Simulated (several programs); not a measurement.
# Many methods on one cell: TlF (CsCl type)

TlF, CsCl type, relaxed with r2SCAN in the unnamed code, was computed with several methods. The symmetry is Pm-3m (No. 221, cubic); a = 3.360 Å in the conventional setting, 18.97 Å³ an atom. Tl is surrounded by 8 F at 2.91 Å; F is surrounded by 8 Tl at 2.91 Å. Spin-unpolarised throughout. Whether this structure exists isn't addressed.

```xyz
2
Lattice="3.3601 0.0000 0.0000 0.0000 3.3601 0.0000 0.0000 0.0000 3.3601" Properties=species:S:1:pos:R:3 pbc="T T T"
Tl    0.0000    0.0000    0.0000
F     1.6800    1.6800    1.6800
```

Gaps and times are for a single point on this cell; volume and bulk modulus come from each method's own relaxation or energy curve at fixed shape. Times are rough, from shared hosts (Arm Neoverse V2), and each method has its own mesh and cell size. A star marks a curve whose lowest point is an end point. PM6 (MOPAC), PM7 (MOPAC), GFN1-xTB (tblite), GFN2-xTB (tblite) treat a cluster of cells at its zone centre, which samples few k points: where these miss a band edge, the gap comes out too large for that reason alone. Gaps from k meshes are read at a limited set of points (mesh, symmetry points, PBE's band edges), so each method's own least gap may be somewhat smaller. xTB and the PM methods were fitted mostly to molecules, and can miss a solid's gap by electronvolts. Minimal bases can be far off for gaps. GLLB-SC's gap includes the derivative discontinuity. G0W0 is at finite bands, cutoff and mesh. d marks a direct gap, i an indirect one (no mark: not told apart), a dash a value that wasn't computed or didn't pass its checks.

```tsv
method	kind	gap (eV)	own volume (Å³/atom)	bulk modulus (GPa)	atoms computed	processor time
light PBE (260 eV and a coarse mesh)	light plane-wave	1.41 i	–	–	2	0.5 s
GFN1-xTB (tblite)	tight binding	5.79	18.02	77	cluster	–
PBE	semilocal	1.41 i	20.18	36	2	–
PM6 (MOPAC)	semi-empirical	2.94	–	–	cluster	–
GFN2-xTB (tblite)	tight binding	7.86	18.22	95	cluster	–
r2SCAN	semilocal	1.72 i	18.97	48	2	–
PM7 (MOPAC)	semi-empirical	10.12	–	–	cluster	–
PBE/single zeta (GPAW)	small basis	1.23 d	–	–	2	–
GLLB-SC (GPAW)	model potential	2.49	–	–	2	–
PBE/SZV (CP2K)	small basis	1.14 d	21.08*	40*	2	–
PBE/DZVP (CP2K)	small basis	1.36 i	20.28	36	2	–
G0W0@r2SCAN (140 eV screening cutoff)	many-body	2.89	–	–	2	–
G0W0@PBE (210 eV screening cutoff)	many-body	2.68	–	–	2	–
```

Against r2SCAN (1.72 eV) and with closed or daggered gaps left aside, the nearest gap at the points sampled is that of light PBE (260 eV and a coarse mesh) (-0.31 eV) and the farthest that of PM7 (MOPAC) (+8.40 eV). r2SCAN is only a yardstick of convenience: semilocal gaps usually lie below measured ones, which GLLB-SC and hybrids aim to mend.

Volumes against r2SCAN's: GFN1-xTB (tblite) -5.0 %, PBE +6.4 %, GFN2-xTB (tblite) -3.9 %, PBE/DZVP (CP2K) +6.9 %.

No spin-orbit coupling is included; it can move band edges with weight on the heavy atoms by tenths of an eV.
